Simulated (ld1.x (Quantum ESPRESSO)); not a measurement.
# Bk: variants of one ultrasoft potential, part 3 of 3

Aim: generate and test one potential in full, then change one design choice at a time and see what happens to hardness, ghosts and transferability.

ld1.x (Quantum ESPRESSO) 7.5; first potential LDA (PZ), scalar-relativistic. The steps go on from the part before.

**6. Variant: waves 6d channel at 5.08 Ry: rcut 3.70, rcutus 4.70 bohr**

Bk.in

```
 &input
   title='Bk', zed=97., rel=1, dft='PZ', iswitch=3,
   config='[Rn] 5f9 6d0 7s2 7p0',
   nld=4, rlderiv=5.10, eminld=-6.0, emaxld=5.0, deld=0.02
 /
 &inputp
   pseudotype=3, tm=.true., lloc=-1, rcloc=2.90,
   nlcc=.true., new_core_ps=.true., rcore=0.65,
   which_augfun='PSQ', rmatch_augfun_nc=.true.,
   file_pseudopw='Bk.UPF', file_wfcaegen='ae.wfc', file_wfcncgen='nc.wfc', file_beta='beta', file_chi='chi', file_wfcusgen='us.wfc'
 /
8
6S  1  0   2.00   0.00  2.00  2.20  0.0
7S  2  0   2.00   0.00  2.00  2.20  0.0
6P  2  1   6.00   0.00  2.20  2.60  0.0
7P  3  1   0.00   0.00  2.20  2.60  0.0
6D  3  2   0.00   0.00  3.70  4.70  0.0
6D  3  2   0.00   5.08  3.70  4.70  0.0
5F  4  3   9.00   0.00  0.90  1.10  0.0
5F  4  3   0.00   0.90  0.90  1.10  0.0
 &test
   configts(1)='5f9 6s2 6p6 6d0 7s2 7p0'
 /
```

The run is started by

```console
$ ld1.x < Bk.in > Bk.out
```

What the program wrote to Bk.out (without the banner and most projector matrices):

```text
     Program LD1 v.7.5
     [... all-electron run as in step 2 ...]


     --------------------- Generating US pseudopotential ---------------------

      Generating local potential from pseudized AE potential:
      Matching radius rcloc =   2.9000

      Local pseudo, rcloc= 2.931 Estimated cut-off energy=     2.89 Ry

      Computing core charge for nlcc:

       r > 0.65 : true rho core
      Core charge pseudized with two Bessel functions
      Integrated core pseudo-charge :  28.20
      Wfc-us  6S rcutus= 2.226  Estimated cut-off energy=    11.38 Ry
      Wfc-us  7S rcutus= 2.226  Estimated cut-off energy=    22.89 Ry
      Wfc-us  6P rcutus= 2.586  Estimated cut-off energy=    12.74 Ry
      Wfc-us  7P rcutus= 2.586  Estimated cut-off energy=    23.25 Ry
      Wfc-us  6D rcutus= 4.713  Estimated cut-off energy=     5.21 Ry
      Wfc-us  6D rcutus= 4.713  Estimated cut-off energy=     7.52 Ry
      Wfc-us  5F rcutus= 1.105  Estimated cut-off energy=   126.86 Ry
      Wfc-us  5F rcutus= 1.105  Estimated cut-off energy=   130.24 Ry

      Problem with multipole  5  2:  5  2 l3=  4      0.0000164
      Problem with multipole  5  2:  6  2 l3=  4      0.0000349
      Problem with multipole  6  2:  6  2 l3=  4      0.0000828

     Q pseudized with Bessel functions
     Expected ecutrho=     636.1084 due to l1=  3   l2=  3

     ------------------- End of pseudopotential generation -------------------

     [... all-electron run as in step 2 ...]


     Computing logarithmic derivative in   5.11184
     Computing logarithmic derivative in   5.11184
     Computing the partial wave expansion
     R is outside the sphere for l=    0 j= 0.00
     R is outside the sphere for l=    0 j= 0.00
     R is outside the sphere for l=    1 j= 0.00
     R is outside the sphere for l=    1 j= 0.00
     R is outside the sphere for l=    2 j= 0.00
     R is outside the sphere for l=    2 j= 0.00
     R is outside the sphere for l=    3 j= 0.00
     R is outside the sphere for l=    3 j= 0.00

     ---------------------- Testing the pseudopotential ----------------------

     Bk
     scalar relativistic calculation

     atomic number is 97.00   valence charge is 19.00
     dft =PZ   lsd =0 sic =0 latt =0  beta=0.20 tr2=1.0E-14
     mesh =1295 r(mesh) =  99.51307 xmin = -7.00 dx = 0.01250

     n l     nl             e AE (Ry)        e PS (Ry)    De AE-PS (Ry)
     4 3     5F   1( 9.00)       -0.27438       -0.27434       -0.00004
     1 0     6S   1( 2.00)       -4.02159       -4.02155       -0.00004
     2 1     6P   1( 6.00)       -1.75849       -1.75846       -0.00002
     3 2     6D   1( 0.00)       -0.07943       -0.07943       -0.00001
     2 0     7S   1( 2.00)       -0.30450       -0.30449       -0.00001
     3 1     7P   1( 0.00)       -0.07005       -0.07005        0.00000

     eps = 3.9E-15  iter =  6

     Etot =  -64123.629290 Ry,  -32061.814645 Ha, -872446.422055 eV
     Etotps =  -316.773561 Ry,    -158.386781 Ha,   -4309.923867 eV

     Ekin =     142.624823 Ry,      71.312412 Ha,    1940.509579 eV
     Encl =    -440.647233 Ry,    -220.323616 Ha,   -5995.311027 eV
     Ehrt =     209.204811 Ry,     104.602406 Ha,    2846.376465 eV
     Ecxc =    -124.426716 Ry,     -62.213358 Ha,   -1692.911710 eV
     (Ecc =     -89.976464 Ry,     -44.988232 Ha,   -1224.192158 eV)
     Epseu=    -103.529248 Ry,     -51.764624 Ha,   -1408.587173 eV

     ---------------------- End of pseudopotential test ----------------------
```

Run time: 3.2 s. Hardware: 1 thread, shared host. This counts the later configuration tests of the new file too.

The test run was repeated on this file; only its results are given.

The tests as a table, with energies relative to 5f9 6s2 6p6 6d0 7s2 7p0. Spin-polarised rows fill open shells by Hund's rule and count from the unpolarised reference. A star marks tests that logged a warning.

```csv
valence configuration,charge,ΔE all-electron (eV),error AE − PS (meV)
5f9 6s2 6p6 6d0 7s1 7p0,+1,6.789,-7.2
5f9 6s2 6p6 6d0 7s0 7p0 *,+2,19.232,-34
5f8 6s2 6p6 6d0 7s0 7p0 *,+3,44.083,-204
5f9 6s2 6p6 6d0 7s0 7p1,+1,11.148,-69
5f9 6s2 6p6 6d0.5 7s1.5 7p0,0,1.535,-5.7
5f9 6s2 6p6 6d0 7s1.5 7p0,+0.5,2.717,-2.5
5f9 6s1 6p6 6d0 7s2 7p0,+1,60.212,-88
5f9 6s2 6p6 6d0 7s2 7p0 (spin-polarised),0,-3.055,+17
5f9 6s2 6p6 6d0 7s1 7p0 (spin-polarised),+1,3.401,-20
```

With this change the loose cutoff stays at 160 Ry, the largest test error stays at -204 meV, there is no bound ghost and the phase difference near zero goes from 0.34 to 1.86 rad.

**7. Comparison**

The summary covers parts 1 to 3.

Cutoffs, loose and tight: the cutoffs (Ry, on a coarse ladder) from which the occupation-weighted sum of valence levels, in a spherical-Bessel basis at the reference potential, stays within 10 and 1 mRy of its value at 400 Ry; empty and scattering waves don't count. The number of plane waves in a given cell goes as the cutoff to the power 3/2; it is given for the loose cutoff, relative to the first potential. Test errors are all-electron less pseudo; runs with another core, reference, functional or relativity have tests of their own. The phase difference is the largest within 1 Ry of zero, over the channels with partial waves. A dash means not determined. 7 further runs were made in the same way; their inputs and logs are not shown.

| change | outcome | cutoff, loose | cutoff, tight | plane waves, relative | bound ghosts | largest test error (meV) | phase difference near zero (rad) | lowest overlap eigenvalue (Bessel basis) |
| --- | --- | --- | --- | --- | --- | --- | --- | --- |
| first potential | generated | 160 Ry | 260 Ry | 1.00 | none | -204 | 0.340 | 0.052 |
| waves 6d channel at 5.08 Ry: rcut 3.70, rcutus 4.70 bohr | generated | 160 Ry | 260 Ry | 1.00 | none | -204 | 1.864 | 0.045 |
| reference 5f9 6s2 6p6 6d0.5 7s1.5 7p0; waves 6d (bound): rcut 3.70, rcutus 4.70 bohr | generated | 160 Ry | 260 Ry | 1.00 | none | -206 | 0.363 | 0.051 |
| local potential all-electron potential smoothed inside 3.58 bohr (lloc = -1) | generated | 160 Ry | 260 Ry | 1.00 | none | -7.5 (8 tests unsolved) | 1.939 | 0.078 |
| fully relativistic | failed: compute_chi: n is too large | – | – | – | – | – | – | – |
| core correction none (was Bessel-smoothed model core inside 0.65 bohr) | generated | 160 Ry | 260 Ry | 1.00 | none | -174 | 0.341 | 0.052 |
| waves 6s (bound): rcut 1.60, rcutus 1.70 bohr; 7s (bound): rcut 1.60, rcutus 1.70 bohr | generated | 160 Ry | 260 Ry | 1.00 | none | -43 | 0.740 | 0.052 |
| waves 6d (bound, empty): rcut 3.70, rcutus 4.54 bohr; 6d channel at 4.45 Ry: rcut 3.70, rcutus 4.54 bohr | failed: find_q: too many iterations | – | – | – | – | – | – | – |
| functional BLYP | generated | 160 Ry | 260 Ry | 1.00 | none | -207 | 0.281 | 0.054 |

**Reading.** Among those with the same tests, the variant "waves 6s (bound): rcut 1.60, rcutus 1.70 bohr; 7s (bound): rcut 1.60, rcutus …" has the smallest worst error, -43 meV. 2 of the changes stop the generator.

The first potential by itself. The worst unpolarised test, 5f8 6s2 6p6 6d0 7s0 7p0, is off by 204 meV on 44.1 eV; by total energies transferability rates as poor. Freezing the core alone would shift it much less, so the error comes from the pseudisation. The potential is very hard: the looser tolerance needs 160 Ry. The slowest occupied level is 5f: taken alone it needs 160 Ry to come within 1 mRy, against 18 Ry for 7s. The Bessel-basis test finds no level below the valence levels.
